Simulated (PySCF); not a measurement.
# Ti(OMe)4: NMR shifts, electronic excitations, spin-spin couplings and core binding energies at several levels of theory, part 2 of 3

PySCF 2.14.0. Atoms count from 0. Earlier steps stand in the parts before.

### 5 J couplings: PBE/pcSseg-1+pcJ-1

What the job is given:

```
{"job": {"kind": "j", "xc": "PBE", "basis": "pcJ-1"}, "charge": 0, "multiplicity": 1}
Ti    -0.047644    -0.105288     0.023232
O      0.677895    -0.301330     1.638899
C      1.832904    -0.585000     2.347602
H      1.701502    -1.492250     2.964482
H      2.088947     0.246898     3.027993
H      2.693918    -0.751925     1.673911
O      1.214729    -0.370440    -1.195110
C      1.688874    -0.681241    -2.453933
H      1.149226    -1.542816    -2.888471
H      2.761964    -0.941713    -2.410534
H      1.579171     0.174056    -3.145533
O     -0.705422     1.542194    -0.110970
C     -0.810157     2.825053     0.394086
H     -0.351152     2.905684     1.396974
H     -1.869817     3.125810     0.482495
H     -0.308501     3.553162    -0.268880
O     -1.378162    -1.260274    -0.226675
C     -2.733607    -1.521606    -0.281747
H     -3.081790    -2.013347     0.644862
H     -2.967893    -2.195277    -1.125827
H     -3.321744    -0.594369    -0.416446
```

Level: PBE/pcJ-1 Ti:pcSseg-1 indirect spin-spin coupling, non-relativistic, gas phase.

The log of the run:

```text
coarse grid: 78560 points
cycle   1  E = -1308.8591811241  dE =  7.717e-01  |g| = 1.706e+00  |ddm| = 3.966e+00
cycle   2  E = -1296.7989088784  dE =  1.206e+01  |g| = 9.120e+00  |ddm| = 4.952e+00
cycle   3  E = -1308.8127379518  dE = -1.201e+01  |g| = 1.699e+00  |ddm| = 3.752e+00
cycle   4  E = -1309.2132315629  dE = -4.005e-01  |g| = 9.414e-01  |ddm| = 2.022e+00
cycle   5  E = -1309.3748653330  dE = -1.616e-01  |g| = 1.108e-01  |ddm| = 4.494e-01
cycle   6  E = -1309.3735246345  dE =  1.341e-03  |g| = 1.330e-01  |ddm| = 1.233e-01
cycle   7  E = -1309.3767231618  dE = -3.199e-03  |g| = 3.706e-02  |ddm| = 8.960e-02
cycle   8  E = -1309.3770132101  dE = -2.900e-04  |g| = 3.754e-03  |ddm| = 2.266e-02
cycle   9  E = -1309.3770156258  dE = -2.416e-06  |g| = 2.223e-03  |ddm| = 4.264e-03
final grid: 167384 points
cycle  10  E = -1309.3770711591  dE =  1.810e-05  |g| = 9.955e-03  |ddm| = 6.234e-03
cycle  11  E = -1309.3767075529  dE =  3.636e-04  |g| = 4.450e-02  |ddm| = 2.610e-02
cycle  12  E = -1309.3770899321  dE = -3.824e-04  |g| = 1.583e-03  |ddm| = 2.119e-02
cycle  13  E = -1309.3770904072  dE = -4.750e-07  |g| = 2.973e-04  |ddm| = 1.056e-03
cycle  14  E = -1309.3770904261  dE = -1.890e-08  |g| = 4.843e-05  |ddm| = 2.425e-04
cycle  15  E = -1309.3770904264  dE = -3.652e-10  |g| = 2.009e-05  |ddm| = 2.937e-05
converged SCF energy = -1309.3770904264

Indirect spin-spin couplings (Hz)
  i      j    bonds     total        FC       PSO       DSO        SD
  1 O    3 H    2     -4.492    -3.868    -0.673     0.049         -
  1 O    4 H    2     -4.390    -3.747    -0.690     0.047         -
  1 O    5 H    2     -1.611    -1.071    -0.585     0.045         -
  1 O    9 H    4     -0.368    -0.436    -0.016     0.085         -
  1 O   13 H    4     -0.308    -0.378     0.222    -0.153         -
  1 O   14 H    4      0.159     0.098    -0.028     0.089         -
  2 C    3 H    1    133.832   132.798     0.242     0.792         -
  2 C    4 H    1    133.205   132.154     0.256     0.795         -
  2 C    5 H    1    131.905   130.856     0.211     0.838         -
  2 C    9 H    5      0.635     0.647     0.015    -0.027         -
  2 C   10 H    5      0.313     0.342     0.180    -0.209         -
  3 H    4 H    2    -11.126   -11.205     2.333    -2.253         -
  3 H    5 H    2    -10.122   -10.225     2.264    -2.161         -
  3 H   10 H    6     -0.165    -0.042     0.831    -0.955         -
  3 H   12 C    5      0.223     0.252     0.189    -0.218         -
  3 H   15 H    6     -0.157    -0.043     0.819    -0.933         -
  3 H   18 H    6      0.533     0.565    -0.037     0.004         -
  4 H    5 H    2    -10.688   -10.791     2.258    -2.155         -
  4 H    8 H    6     -0.150    -0.023     0.821    -0.948         -
  4 H   10 H    6     -0.154    -0.045     0.660    -0.769         -
  4 H   11 O    4     -0.432    -0.501     0.012     0.058         -
  4 H   12 C    5      0.571     0.579    -0.010     0.002         -
  4 H   13 H    6      0.310     0.229    -0.825     0.907         -
  4 H   19 H    6     -0.193    -0.056     0.815    -0.952         -
  4 H   20 H    6     -0.173    -0.032     0.639    -0.780         -
  5 H    6 O    4     -0.418    -0.516     0.283    -0.185         -
  5 H    9 H    6      0.247     0.184    -0.690     0.753         -
  5 H   19 H    6     -0.169    -0.027     0.650    -0.792         -
  6 O    8 H    2     -2.030    -1.455    -0.623     0.049         -
  6 O    9 H    2     -4.837    -4.210    -0.673     0.046         -
  6 O   10 H    2     -2.707    -2.096    -0.660     0.049         -
  6 O   15 H    4     -0.258    -0.325     0.042     0.024         -
  6 O   19 H    4     -0.311    -0.372    -0.013     0.075         -
  7 C    8 H    1    132.712   131.669     0.234     0.810         -
  7 C    9 H    1    133.406   132.362     0.261     0.783         -
  7 C   10 H    1    133.049   132.001     0.248     0.800         -
  7 C   18 H    5      0.150     0.183     0.199    -0.231         -
  7 C   19 H    5      0.319     0.334     0.036    -0.051         -
  8 H    9 H    2    -10.871   -10.955     2.317    -2.234         -
  8 H   10 H    2    -10.146   -10.245     2.296    -2.197         -
  8 H   14 H    6     -0.177    -0.046     0.682    -0.812         -
  8 H   19 H    6      0.433     0.404    -0.454     0.483         -
  9 H   10 H    2    -11.241   -11.319     2.329    -2.252         -
  9 H   13 H    6     -0.164    -0.046     0.574    -0.692         -
  9 H   14 H    6     -0.188    -0.063     0.803    -0.927         -
  9 H   16 O    4      0.153     0.075    -0.047     0.125         -
  9 H   18 H    6     -0.156    -0.032     0.773    -0.897         -
 10 H   11 O    4     -0.166    -0.242     0.105    -0.029         -
 10 H   15 H    6      0.530     0.524    -0.311     0.316         -
 10 H   16 O    4      0.173     0.124    -0.034     0.083         -
 11 O   13 H    2     -1.631    -1.078    -0.598     0.044         -
 11 O   14 H    2     -4.475    -3.843    -0.680     0.047         -
 11 O   15 H    2     -3.991    -3.367    -0.673     0.049         -
 11 O   20 H    4     -0.251    -0.333     0.234    -0.152         -
 12 C   13 H    1    131.819   130.764     0.224     0.831         -
 12 C   14 H    1    133.504   132.460     0.254     0.791         -
 12 C   15 H    1    133.602   132.560     0.247     0.794         -
 13 H   14 H    2    -10.815   -10.913     2.263    -2.166         -
 13 H   15 H    2    -10.270   -10.371     2.266    -2.165         -
 13 H   17 C    5      0.172     0.198     0.147    -0.173         -
 13 H   19 H    6     -0.155    -0.022     0.833    -0.966         -
 14 H   15 H    2    -11.073   -11.150     2.340    -2.262         -
 14 H   16 O    4     -0.387    -0.450    -0.004     0.067         -
 14 H   17 C    5      0.516     0.526     0.002    -0.013         -
 14 H   20 H    6      0.325     0.259    -0.715     0.781         -
 15 H   17 C    5      0.172     0.200     0.184    -0.212         -
 16 O   18 H    2     -3.643    -3.020    -0.675     0.052         -
 16 O   19 H    2     -4.872    -4.244    -0.678     0.050         -
 16 O   20 H    2     -1.657    -1.094    -0.610     0.048         -
 17 C   18 H    1    133.420   132.377     0.247     0.796         -
 17 C   19 H    1    133.375   132.330     0.258     0.787         -
 17 C   20 H    1    131.576   130.517     0.231     0.828         -
 18 H   19 H    2    -10.959   -11.036     2.336    -2.260         -
 18 H   20 H    2    -10.232   -10.334     2.267    -2.165         -
 19 H   20 H    2    -10.799   -10.891     2.275    -2.182         -
```

It took 73 s on 2 threads of Intel Xeon Platinum 8259CL at 2.50GHz, shared host; peak memory 2.7 GiB.

Couplings of 1 Hz or more over one to four bonds, nine at most for each number, with means over like pairs (isotopes 13C, 1H, 17O):

```csv
pair,bonds,J (Hz),Fermi contact (Hz)
C2–H3,1,133.0,131.9
H3–H4,2,-10.7,-10.8
O1–H3,2,-3.4,-2.8
```

The spin-dipole term was not solved, so all couplings lack that part.

The response was solved for the nuclei of H alone, so couplings that need other nuclei can be missing.

Quadrupole couplings from the field gradients of the same density:

```csv
atom,isotope,eQq/h (MHz),η
O16,17O,-8.944,0.10
O6,17O,-8.863,0.16
O1,17O,-8.847,0.12
O11,17O,-8.829,0.10
```

### 6 NMR shieldings: B3LYP/pcSseg-2+pcSseg-1

Same as in step 5 but for these lines:

```diff
@@ -1,2 +1,2 @@
-{"job": {"kind": "j", "xc": "PBE", "basis": "pcJ-1"}, "charge": 0, "multiplicity": 1}
+{"job": {"kind": "nmr", "xc": "B3LYP", "basis": {"default": "pcSseg-1", "Ti": "pcSseg-2"}, "pop": false}, "charge": 0, "multiplicity": 1}
 Ti    -0.047644    -0.105288     0.023232
```

With the program's defaults for keys left out, this is: GIAO B3LYP/pcSseg-1 Ti:pcSseg-2 NMR shielding, non-relativistic, gas phase.

The log of the run:

```text
coarse grid: 78560 points
cycle   1  E = -1309.7141281695  dE =  8.497e-01  |g| = 1.687e+00  |ddm| = 3.992e+00
cycle   2  E = -1302.0008558043  dE =  7.713e+00  |g| = 7.857e+00  |ddm| = 3.372e+00
cycle   3  E = -1309.9074889866  dE = -7.907e+00  |g| = 1.273e+00  |ddm| = 2.421e+00
cycle   4  E = -1310.1704851599  dE = -2.630e-01  |g| = 4.571e-01  |ddm| = 1.206e+00
cycle   5  E = -1310.2088958475  dE = -3.841e-02  |g| = 4.821e-02  |ddm| = 2.370e-01
cycle   6  E = -1310.2091891799  dE = -2.933e-04  |g| = 3.151e-02  |ddm| = 4.433e-02
cycle   7  E = -1310.2093370645  dE = -1.479e-04  |g| = 1.551e-02  |ddm| = 2.345e-02
cycle   8  E = -1310.2093836875  dE = -4.662e-05  |g| = 9.392e-04  |ddm| = 8.866e-03
cycle   9  E = -1310.2093838463  dE = -1.588e-07  |g| = 5.445e-04  |ddm| = 1.025e-03
final grid: 167384 points
cycle  10  E = -1310.2093961210  dE =  3.657e-07  |g| = 1.702e-03  |ddm| = 1.693e-03
cycle  11  E = -1310.2093915037  dE =  4.617e-06  |g| = 5.330e-03  |ddm| = 3.078e-03
cycle  12  E = -1310.2093966476  dE = -5.144e-06  |g| = 1.533e-04  |ddm| = 2.311e-03
cycle  13  E = -1310.2093966520  dE = -4.352e-09  |g| = 3.706e-05  |ddm| = 1.000e-04
cycle  14  E = -1310.2093966523  dE = -2.512e-10  |g| = 8.516e-06  |ddm| = 2.590e-05
converged SCF energy = -1310.2093966523

GIAO shielding tensors (ppm)
atom      isotropic    diamagn.    paramagn.     s11        s22        s33       span
  0 Ti     -39.310    1618.135   -1657.446    -67.420    -43.474     -7.037     60.382
  1 O       33.093     405.898    -372.805   -235.483     31.847    302.915    538.397
  2 C      113.095     240.252    -127.157     78.966     85.936    174.382     95.415
  3 H       27.370      27.861      -0.491     24.342     25.702     32.066      7.724
  4 H       27.362      28.135      -0.773     24.323     25.780     31.983      7.660
  5 H       26.893      29.589      -2.696     24.713     26.188     29.778      5.065
  6 O       54.149     406.064    -351.915   -125.277     -6.790    294.515    419.791
  7 C      113.494     239.843    -126.349     80.705     84.098    175.678     94.972
  8 H       27.010      28.863      -1.853     24.550     25.737     30.742      6.192
  9 H       27.575      27.643      -0.068     24.365     25.770     32.590      8.225
 10 H       27.163      28.696      -1.533     24.408     25.665     31.416      7.007
 11 O       44.784     405.856    -361.072   -193.818     24.454    303.716    497.534
 12 C      113.419     240.299    -126.880     80.299     84.948    175.010     94.711
 13 H       26.928      29.549      -2.621     24.644     26.024     30.115      5.471
 14 H       27.411      27.952      -0.541     24.288     25.744     32.202      7.914
 15 H       27.339      28.328      -0.988     24.352     25.696     31.970      7.618
 16 O       45.436     406.129    -360.692   -180.702     17.976    299.035    479.737
 17 C      113.275     239.860    -126.585     79.864     85.052    174.909     95.045
 18 H       27.264      28.131      -0.867     24.387     25.660     31.746      7.359
 19 H       27.520      27.664      -0.144     24.387     25.770     32.403      8.016
 20 H       26.955      29.393      -2.439     24.668     26.020     30.176      5.508
```

It took 47 s on 2 threads of Intel Xeon Platinum 8259CL at 2.50GHz, shared host; peak memory 2.1 GiB.

In short: δ C2 65.9, Ti0 -962, O1 289.7, H3 4.15 ppm (means over like atoms).

### 7 Nuclear shieldings: PBE/pcSseg-2+pcSseg-1

Same as in step 6 but for these lines:

```diff
@@ -1,2 +1,2 @@
-{"job": {"kind": "nmr", "xc": "B3LYP", "basis": {"default": "pcSseg-1", "Ti": "pcSseg-2"}, "pop": false}, "charge": 0, "multiplicity": 1}
+{"job": {"kind": "nmr", "xc": "PBE", "basis": {"default": "pcSseg-1", "Ti": "pcSseg-2"}, "pop": false}, "charge": 0, "multiplicity": 1}
 Ti    -0.047644    -0.105288     0.023232
```

Level: GIAO PBE/pcSseg-1 Ti:pcSseg-2 NMR shielding, non-relativistic, gas phase.

The log of the run:

```text
coarse grid: 78560 points
cycle   1  E = -1308.9248244941  dE =  8.237e-01  |g| = 1.698e+00  |ddm| = 4.042e+00
cycle   2  E = -1297.5822854871  dE =  1.134e+01  |g| = 9.088e+00  |ddm| = 4.698e+00
cycle   3  E = -1308.8400918484  dE = -1.126e+01  |g| = 1.730e+00  |ddm| = 3.414e+00
cycle   4  E = -1309.2988943238  dE = -4.588e-01  |g| = 8.750e-01  |ddm| = 2.021e+00
cycle   5  E = -1309.4355509564  dE = -1.367e-01  |g| = 8.877e-02  |ddm| = 4.204e-01
cycle   6  E = -1309.4343767163  dE =  1.174e-03  |g| = 1.140e-01  |ddm| = 1.092e-01
cycle   7  E = -1309.4366635793  dE = -2.287e-03  |g| = 3.805e-02  |ddm| = 7.623e-02
cycle   8  E = -1309.4369680741  dE = -3.045e-04  |g| = 4.184e-03  |ddm| = 2.259e-02
cycle   9  E = -1309.4369717503  dE = -3.676e-06  |g| = 1.703e-03  |ddm| = 4.112e-03
final grid: 167384 points
cycle  10  E = -1309.4370133942  dE =  9.976e-06  |g| = 7.559e-03  |ddm| = 4.474e-03
cycle  11  E = -1309.4368123835  dE =  2.010e-04  |g| = 3.374e-02  |ddm| = 1.820e-02
cycle  12  E = -1309.4370238640  dE = -2.115e-04  |g| = 9.953e-04  |ddm| = 1.480e-02
cycle  13  E = -1309.4370240573  dE = -1.933e-07  |g| = 2.493e-04  |ddm| = 6.787e-04
cycle  14  E = -1309.4370240704  dE = -1.308e-08  |g| = 2.238e-05  |ddm| = 1.742e-04
cycle  15  E = -1309.4370240705  dE = -4.843e-11  |g| = 1.259e-05  |ddm| = 1.555e-05
converged SCF energy = -1309.4370240705

GIAO shielding tensors (ppm)
atom      isotropic    diamagn.    paramagn.     s11        s22        s33       span
  0 Ti    -122.636    1620.183   -1742.819   -149.139   -123.879    -94.890     54.250
  1 O       32.631     404.593    -371.961   -221.337     41.422    277.809    499.145
  2 C      112.240     241.873    -129.633     76.785     84.312    175.622     98.837
  3 H       27.032      27.782      -0.750     24.077     25.315     31.705      7.628
  4 H       27.000      28.067      -1.066     24.031     25.375     31.594      7.563
  5 H       26.566      29.554      -2.987     24.479     25.783     29.437      4.958
  6 O       52.326     404.783    -352.457   -113.912      2.345    268.546    382.458
  7 C      112.684     241.492    -128.808     78.814     82.165    177.072     98.257
  8 H       26.677      28.805      -2.129     24.298     25.337     30.396      6.098
  9 H       27.219      27.563      -0.344     24.073     25.380     32.205      8.132
 10 H       26.825      28.640      -1.815     24.143     25.262     31.068      6.925
 11 O       44.093     404.545    -360.452   -180.626     34.238    278.666    459.292
 12 C      112.621     241.923    -129.302     78.237     83.276    176.350     98.113
 13 H       26.595      29.505      -2.911     24.385     25.626     29.773      5.388
 14 H       27.059      27.872      -0.813     24.003     25.346     31.828      7.826
 15 H       27.000      28.258      -1.258     24.084     25.299     31.616      7.532
 16 O       43.993     404.862    -360.869   -168.532     26.214    274.296    442.828
 17 C      112.395     241.494    -129.099     77.713     83.280    176.192     98.478
 18 H       26.921      28.060      -1.139     24.121     25.260     31.381      7.260
 19 H       27.164      27.584      -0.421     24.105     25.379     32.007      7.902
 20 H       26.621      29.355      -2.734     24.421     25.610     29.833      5.412
```

Wall time 63 s (2 threads of Intel Xeon Platinum 8259CL at 2.50GHz, shared host); peak memory 2 GiB.

In short: δ C2 67.5, Ti0 -865, O1 291.4, H3 4.31 ppm (means over like atoms).

[end of part 2 of 3]
